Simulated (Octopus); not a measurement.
**A workflow on SnHBrOF2 (SMILES [OH][Sn]([F])([F])[Br])**

We compute energy and gradient (PZ81 LDA), then the polarisability (PZ81 LDA) of SnHBrOF2. 

The results are computed with Octopus 16.4.

6 further runs of the same task are left out: 6 set aside as unsound or not needed.

## Step 1: The structure to begin with

SnHBrOF2: 6 atoms, total charge 0, spin state singlet. As SMILES, `[OH][Sn]([F])([F])[Br]`. The coordinates come from a PBE0-D4/def2-TZVP relaxation. This is one conformer, not always the lowest.

Bond lengths: O1–Sn2 1.925 Å, Sn2–F3 1.886 Å, Sn2–F4 1.895 Å, Sn2–Br5 2.424 Å, O1–H6 0.962 Å. Angles: O1–Sn2–F3 105.7°, O1–Sn2–F4 109.6°, O1–Sn2–Br5 115.8°, F3–Sn2–F4 105.9°, F3–Sn2–Br5 110.7°, F4–Sn2–Br5 108.6°, Sn2–O1–H6 113.6°.

## Step 2: Energy and gradient at PZ81 LDA (scalar, in the pseudopotentials, hscv_pbe potentials, box margin 3.5 angstrom, extra states 0, grid spacing 0.18 angstrom, mix field default) (run 1)

Run with:

```console
OMP_NUM_THREADS=1 octopus > gs.log
```

What it wrote:

```text
Version                : 16.4
************************** Calculation Mode **************************
Input: [CalculationMode = gs]
Input: [SpinComponents = unpolarized]
******************************* Space ********************************
Octopus will run in 3 dimension(s).
Octopus will treat the system as periodic in 0 dimension(s).
Input: [AllElectronType = no]
Input: [PseudopotentialSet = hscv_pbe]
Reading Coordinates from Coordinates block
****************************** Species *******************************
  Species 'O'
    type             : pseudopotential
    file format      : QSO
    valence charge   : 6.0
    atomic number    :   8
    form on file     : semilocal
    orbital origin   : from file
    lmax             : 1
    llocal           : 1
    projectors per l : 1
    total projectors : 1
    application form : kleinman-bylander
    orbitals         :  4
    bound orbitals   :  4
  Species 'Sn'
    type             : pseudopotential
    file format      : QSO
    valence charge   : 14.0
    atomic number    :  50
    form on file     : semilocal
    orbital origin   : from file
    lmax             : 2
    llocal           : 0
    projectors per l : 1
    total projectors : 2
    application form : kleinman-bylander
    orbitals         :  9
    bound orbitals   :  9
  Species 'F'
    type             : pseudopotential
    file format      : QSO
    valence charge   : 7.0
    atomic number    :   9
    form on file     : semilocal
    orbital origin   : from file
    lmax             : 1
    llocal           : 1
    projectors per l : 1
    total projectors : 1
    application form : kleinman-bylander
    orbitals         :  4
    bound orbitals   :  4
** Warning:
**   Eigenstate for l =  2 is not normalized
**   (abs(1 - norm) =     0.037018)
  Species 'Br'
    type             : pseudopotential
    file format      : QSO
    valence charge   : 7.0
    atomic number    :  35
    form on file     : semilocal
    orbital origin   : from file
    lmax             : 2
    llocal           : 2
    projectors per l : 1
    total projectors : 2
    application form : kleinman-bylander
    orbitals         :  2
    bound orbitals   :  2
  Species 'H'
    type             : pseudopotential
    file format      : QSO
    valence charge   : 1.0
    atomic number    :   1
    form on file     : semilocal
    orbital origin   : from file
    lmax             : 0
    llocal           : 0
    projectors per l : 1
    total projectors : 0
    application form : local
    orbitals         :  1
    bound orbitals   :  1
***************************** Symmetries *****************************
Symmetry elements :
Symmetry group    : C1
Input: [CurvMethod = curv_affine]
Input: [DerivativesStencil = stencil_star]
Input: [SmearingFunction = semiconducting]
Input: [SymmetrizeDensity = no]
******************************* States *******************************
Total electronic charge  =       42.000
Number of states         =       21
States block-size        =        4
************************** Parallelization ***************************
Info: Octopus will run in *serial*
******************************** Grid ********************************
Simulation Box:
  Type = minimum
  Radius  [A] =   3.500
Main mesh:
  Spacing [A] = ( 0.180, 0.180, 0.180)    volume/point [A^3] =      0.00583
  # inner mesh =      84097
  # total mesh =     122203
  Grid Cutoff [eV] =  1160.586810    Grid Cutoff [Ry] =    85.301565
Input: [StatesPack = yes]
** Warning:
**   The XCFunctional that you selected does not match the one used
**   to generate the pseudopotentials.
Input: [StatesOrthogonalization = cholesky_serial]
**************************** Theory Level ****************************
Input: [TheoryLevel = kohn_sham]
Exchange-correlation:
  Exchange
    Slater exchange (LDA)
  Correlation
    Perdew & Zunger (Modified) (LDA)
****************************** Hartree *******************************
Input: [DressedOrbitals = no]
The chosen Poisson solver is 'interpolating scaling functions'
Input: [FilterPotentials = filter_TS]
Info: Pseudopotential for O
  Radii for localized parts:
    local part     =  1.5 A
    non-local part =  0.8 A
    orbitals       =  3.8 A
Info: Pseudopotential for Sn
  Radii for localized parts:
    local part     =  1.8 A
    non-local part =  1.6 A
    orbitals       =  6.2 A
Info: Pseudopotential for F
  Radii for localized parts:
    local part     =  1.7 A
    non-local part =  0.7 A
    orbitals       =  3.5 A
Info: Pseudopotential for Br
  Radii for localized parts:
    local part     =  1.4 A
    non-local part =  1.2 A
    orbitals       =  4.5 A
Info: Pseudopotential for H
  Radii for localized parts:
    local part     =  1.1 A
    non-local part =  0.0 A
    orbitals       =  4.6 A
Input: [RelativisticCorrection = non_relativistic]
Input: [DFTULevel = dft_u_none]
Input: [MagneticConstrain = 0]
****************** Approximate memory requirements *******************
Mesh
  global  :       0.9 MiB
  local   :       3.7 MiB
  total   :       4.7 MiB
States
  real    :      19.6 MiB (par_kpoints + par_states + par_domains)
  complex :      39.2 MiB (par_kpoints + par_states + par_domains)
Info: Generating external potential
      done.
Input: [InteractionTiming = timing_exact]
Info: Octopus initialization completed.
Info: Starting calculation mode.
Info: Allocating ground state wave-functions
      Block       1 contains       4 states:       1 -       4
      Block       2 contains       4 states:       5 -       8
      Block       3 contains       4 states:       9 -      12
      Block       4 contains       4 states:      13 -      16
      Block       5 contains       4 states:      17 -      20
      Block       6 contains       1 states:      21 -      21
Info: Ground-state allocation done.
**************************** Eigensolver *****************************
Input: [Eigensolver = cg]
Input: [Preconditioner = pre_filter]
Input: [PreconditionerFilterFactor = 0.5000]
Input: [SubspaceDiagonalization = standard]
Input: [MixField = potential] (what to mix during SCF cycles)
Input: [MixingScheme = broyden]
Info: Mixing uses    4 steps and restarts after   20 steps.
Input: [LCAOStart = lcao_states]
Input: [LCAOScaleFactor = 1.000]
Input: [LCAOMaximumOrbitalRadius = 10.58 A]
Info: Double-precision storage for     3 extra orbitals will be allocated.
Info: Unnormalized total charge =     36.989976
Info: Renormalized total charge =     42.000000
Info: Setting up Hamiltonian.
Info: Performing initial LCAO calculation with     24 orbitals.
Info: Getting Hamiltonian matrix elements.
Eigenvalues [eV]
 #st  Spin   Eigenvalue      Occupation
   1   --   -56.443778       2.000000
   2   --   -11.545154       2.000000
   3   --    -7.459396       2.000000
   4   --    -6.005218       2.000000
   5   --    -5.467810       2.000000
   6   --    -4.216008       2.000000
   7   --     0.227472       2.000000
   8   --     0.313284       2.000000
   9   --     1.922563       2.000000
  10   --     2.314219       2.000000
  11   --     2.433283       2.000000
  12   --     4.559004       2.000000
  13   --     7.345284       2.000000
  14   --     8.094324       2.000000
  15   --     9.959117       2.000000
  16   --    10.606378       2.000000
  17   --    11.392497       2.000000
  18   --    11.737028       2.000000
  19   --    12.559018       2.000000
  20   --    14.532172       2.000000
  21   --    14.793733       2.000000
Info: Ground-state restart information will be written to 'restart/gs'.
Info: SCF using real wavefunctions.
Info: Starting SCF iteration.
*********************** SCF CYCLE ITER #    1 ************************
 etot  = -3.04813087E+03 abs_ev   =  7.27E+02 rel_ev   =  1.06E+00
 ediff =        1.12E+02 abs_dens =  6.04E+01 rel_dens =  1.44E+00
Converged eigenvectors: 0
#  State  Eigenvalue [eV]  Occupation    Error
      1      -56.988202    2.000000   ( 4.6E-02)
      2      -41.456741    2.000000   ( 4.7E-02)
      3      -41.393984    2.000000   ( 2.6E-01)
      4      -40.796736    2.000000   ( 1.7E-01)
      5      -20.164414    2.000000   ( 7.6E-02)
      6      -20.075296    2.000000   ( 1.4E-01)
      7      -19.998685    2.000000   ( 3.8E-02)
      8      -19.961886    2.000000   ( 1.8E-01)
  [output of 4 eigenvalues skipped: maximum error = 4.7E-01]
     13       -7.815341    2.000000   ( 2.9E-01)
     14       -6.927780    2.000000   ( 1.7E-01)
     15       -5.888571    2.000000   ( 3.6E-01)
     16       -4.442853    2.000000   ( 5.9E-01)
     17       -3.445892    2.000000   ( 4.3E-01)
     18       -0.723711    2.000000   ( 1.6E-01)
     19       -0.071318    2.000000   ( 2.4E-01)
     20        0.276404    2.000000   ( 5.6E-01)
     21        1.722665    2.000000   ( 8.6E-01)
                                                                     ^
*********************** SCF CYCLE ITER #    2 ************************
 etot  = -6.60935691E+03 abs_ev   =  1.15E+03 rel_ev   =  6.27E-01
 ediff =        1.31E+02 abs_dens =  6.64E+01 rel_dens =  1.58E+00
Converged eigenvectors: 0
#  State  Eigenvalue [eV]  Occupation    Error
      1      -62.829883    2.000000   ( 1.4E-01)
      2      -62.422386    2.000000   ( 1.9E-01)
      3      -61.812262    2.000000   ( 1.4E-01)
      4      -61.542801    2.000000   ( 2.2E-01)
      5      -61.136242    2.000000   ( 7.5E-01)
      6      -59.433901    2.000000   ( 5.4E-01)
      7      -58.664593    2.000000   ( 3.4E-01)
      8      -51.626131    2.000000   ( 3.6E-01)
  [output of 4 eigenvalues skipped: maximum error = 2.4E-01]
     13      -38.792077    2.000000   ( 1.4E-01)
     14      -38.444425    2.000000   ( 2.4E-01)
     15      -36.563353    2.000000   ( 2.0E-01)
     16      -35.939241    2.000000   ( 7.5E-01)
     17      -34.139321    2.000000   ( 4.2E-01)
     18      -30.704895    2.000000   ( 5.0E-01)
     19      -20.688594    2.000000   ( 3.8E-01)
     20      -20.407130    2.000000   ( 4.0E-01)
     21      -19.651306    2.000000   ( 7.7E-01)
                                                                     ^
[eigenvalue tables of the cycles between left out]
*********************** SCF CYCLE ITER #    3 ************************
 etot  = -5.49939294E+03 abs_ev   =  6.43E+02 rel_ev   =  5.41E-01
 ediff =        4.08E+01 abs_dens =  5.48E+00 rel_dens =  1.31E-01
*********************** SCF CYCLE ITER #    4 ************************
 etot  = -4.44537865E+03 abs_ev   =  2.33E+02 rel_ev   =  2.44E-01
 ediff =        3.87E+01 abs_dens =  1.08E+01 rel_dens =  2.56E-01
*********************** SCF CYCLE ITER #    5 ************************
 etot  = -4.35688653E+03 abs_ev   =  5.39E+00 rel_ev   =  5.67E-03
 ediff =        3.25E+00 abs_dens =  1.87E+00 rel_dens =  4.46E-02
*********************** SCF CYCLE ITER #    6 ************************
 etot  = -4.36161197E+03 abs_ev   =  1.98E+00 rel_ev   =  2.08E-03
 ediff =        1.74E-01 abs_dens =  1.65E-01 rel_dens =  3.94E-03
*********************** SCF CYCLE ITER #    7 ************************
 etot  = -4.41941477E+03 abs_ev   =  7.40E+01 rel_ev   =  8.42E-02
 ediff =        2.12E+00 abs_dens =  5.09E+00 rel_dens =  1.21E-01
*********************** SCF CYCLE ITER #    8 ************************
 etot  = -4.98647767E+03 abs_ev   =  8.67E+01 rel_ev   =  8.99E-02
 ediff =        2.08E+01 abs_dens =  6.75E+00 rel_dens =  1.61E-01
*********************** SCF CYCLE ITER #    9 ************************
 etot  = -4.77185064E+03 abs_ev   =  8.27E+01 rel_ev   =  9.38E-02
 ediff =        7.89E+00 abs_dens =  2.02E+00 rel_dens =  4.80E-02
*********************** SCF CYCLE ITER #   10 ************************
 etot  = -4.04792852E+03 abs_ev   =  1.14E+02 rel_ev   =  1.48E-01
 ediff =        2.66E+01 abs_dens =  9.11E+00 rel_dens =  2.17E-01
*********************** SCF CYCLE ITER #   11 ************************
 etot  = -3.95122846E+03 abs_ev   =  2.42E+01 rel_ev   =  3.25E-02
 ediff =        3.55E+00 abs_dens =  1.72E+00 rel_dens =  4.10E-02
*********************** SCF CYCLE ITER #   12 ************************
 etot  = -3.96132922E+03 abs_ev   =  4.64E+00 rel_ev   =  6.28E-03
 ediff =        3.71E-01 abs_dens =  4.87E-01 rel_dens =  1.16E-02
*********************** SCF CYCLE ITER #   13 ************************
 etot  = -3.96159852E+03 abs_ev   =  5.66E+00 rel_ev   =  7.72E-03
 ediff =        9.90E-03 abs_dens =  3.33E-01 rel_dens =  7.94E-03
*********************** SCF CYCLE ITER #   14 ************************
 etot  = -3.96111695E+03 abs_ev   =  1.56E-01 rel_ev   =  2.13E-04
 ediff =        1.77E-02 abs_dens =  9.81E-02 rel_dens =  2.34E-03
*********************** SCF CYCLE ITER #   15 ************************
 etot  = -3.96135976E+03 abs_ev   =  6.08E-02 rel_ev   =  8.29E-05
 ediff =        8.92E-03 abs_dens =  4.17E-02 rel_dens =  9.93E-04
*********************** SCF CYCLE ITER #   16 ************************
 etot  = -3.96166520E+03 abs_ev   =  2.20E-02 rel_ev   =  3.00E-05
 ediff =        1.12E-02 abs_dens =  1.45E-02 rel_dens =  3.45E-04
*********************** SCF CYCLE ITER #   17 ************************
 etot  = -3.96176562E+03 abs_ev   =  1.18E-01 rel_ev   =  1.61E-04
 ediff =        3.69E-03 abs_dens =  5.33E-03 rel_dens =  1.27E-04
*********************** SCF CYCLE ITER #   18 ************************
 etot  = -3.96176944E+03 abs_ev   =  3.29E-02 rel_ev   =  4.48E-05
 ediff =        1.41E-04 abs_dens =  1.66E-03 rel_dens =  3.96E-05
*********************** SCF CYCLE ITER #   19 ************************
 etot  = -3.96177265E+03 abs_ev   =  2.02E-03 rel_ev   =  2.75E-06
 ediff =        1.18E-04 abs_dens =  1.08E-03 rel_dens =  2.56E-05
*********************** SCF CYCLE ITER #   20 ************************
 etot  = -3.96176929E+03 abs_ev   =  2.04E-03 rel_ev   =  2.78E-06
 ediff =        1.23E-04 abs_dens =  2.01E-04 rel_dens =  4.78E-06
*********************** SCF CYCLE ITER #   21 ************************
 etot  = -3.96176147E+03 abs_ev   =  4.14E-03 rel_ev   =  5.64E-06
 ediff =        2.87E-04 abs_dens =  1.67E-04 rel_dens =  3.98E-06
*********************** SCF CYCLE ITER #   22 ************************
 etot  = -3.96176048E+03 abs_ev   =  1.06E-03 rel_ev   =  1.44E-06
 ediff =        3.65E-05 abs_dens =  4.34E-05 rel_dens =  1.03E-06
*********************** SCF CYCLE ITER #   23 ************************
 etot  = -3.96175843E+03 abs_ev   =  1.40E-03 rel_ev   =  1.91E-06
 ediff =        7.52E-05 abs_dens =  4.08E-05 rel_dens =  9.71E-07
*********************** SCF CYCLE ITER #   24 ************************
 etot  = -3.96175771E+03 abs_ev   =  3.75E-04 rel_ev   =  5.11E-07
 ediff =        2.67E-05 abs_dens =  1.47E-05 rel_dens =  3.51E-07
*********************** SCF CYCLE ITER #   25 ************************
 etot  = -3.96175789E+03 abs_ev   =  5.75E-05 rel_ev   =  7.84E-08
 ediff =        6.71E-06 abs_dens =  4.42E-06 rel_dens =  1.05E-07
*********************** SCF CYCLE ITER #   26 ************************
 etot  = -3.96175795E+03 abs_ev   =  5.59E-05 rel_ev   =  7.62E-08
 ediff =        2.27E-06 abs_dens =  1.43E-06 rel_dens =  3.41E-08
Converged eigenvectors: 0
#  State  Eigenvalue [eV]  Occupation    Error
      1      -30.420070    2.000000   ( 8.2E-08)
      2      -30.137761    2.000000   ( 3.2E-08)
      3      -28.242506    2.000000   ( 3.2E-08)
      4      -27.697104    2.000000   ( 1.7E-08)
      5      -27.605591    2.000000   ( 4.3E-08)
      6      -27.448341    2.000000   ( 3.1E-08)
      7      -26.842009    2.000000   ( 5.4E-08)
      8      -24.763321    2.000000   ( 7.0E-08)
  [output of 4 eigenvalues skipped: maximum error = 2.7E-07]
     13      -10.966853    2.000000   ( 7.8E-08)
     14      -10.617311    2.000000   ( 8.2E-08)
     15      -10.145827    2.000000   ( 5.0E-08)
     16       -9.746226    2.000000   ( 8.3E-08)
     17       -9.375971    2.000000   ( 5.6E-08)
     18       -8.541373    2.000000   ( 2.2E-08)
     19       -8.505010    2.000000   ( 6.3E-08)
     20       -8.244425    2.000000   ( 2.4E-08)
     21       -8.173126    2.000000   ( 5.9E-08)
                                                                     ^
*********************** SCF CYCLE ITER #   27 ************************
 etot  = -3.96175794E+03 abs_ev   =  3.41E-06 rel_ev   =  4.65E-09
 ediff =        2.90E-07 abs_dens =  5.49E-07 rel_dens =  1.31E-08
Converged eigenvectors: 4
#  State  Eigenvalue [eV]  Occupation    Error
      1      -30.420070    2.000000   ( 7.0E-09)
      2      -30.137761    2.000000   ( 7.4E-09)
      3      -28.242506    2.000000   ( 8.2E-09)
      4      -27.697104    2.000000   ( 7.5E-09)
      5      -27.605591    2.000000   ( 3.6E-08)
      6      -27.448341    2.000000   ( 1.7E-08)
      7      -26.842009    2.000000   ( 4.3E-08)
      8      -24.763321    2.000000   ( 8.6E-09)
  [output of 4 eigenvalues skipped: maximum error = 2.2E-08]
     13      -10.966853    2.000000   ( 1.2E-08)
     14      -10.617311    2.000000   ( 1.3E-08)
     15      -10.145828    2.000000   ( 8.1E-09)
     16       -9.746226    2.000000   ( 1.2E-08)
     17       -9.375971    2.000000   ( 9.6E-09)
     18       -8.541373    2.000000   ( 2.8E-08)
     19       -8.505010    2.000000   ( 1.0E-08)
     20       -8.244425    2.000000   ( 9.5E-09)
     21       -8.173126    2.000000   ( 3.6E-08)
                                                                     ^
Info: SCF converged in   27 iterations
** Warning:
**   Some of the states are not fully converged!
Info: Number of matrix-vector products:       9910
Octopus emitted 3 warnings.
```

Run time: 56 s. Hardware: 1 thread of Arm Neoverse V2, shared host; peak memory 0.11 GiB.

[end of part 1 of 2]
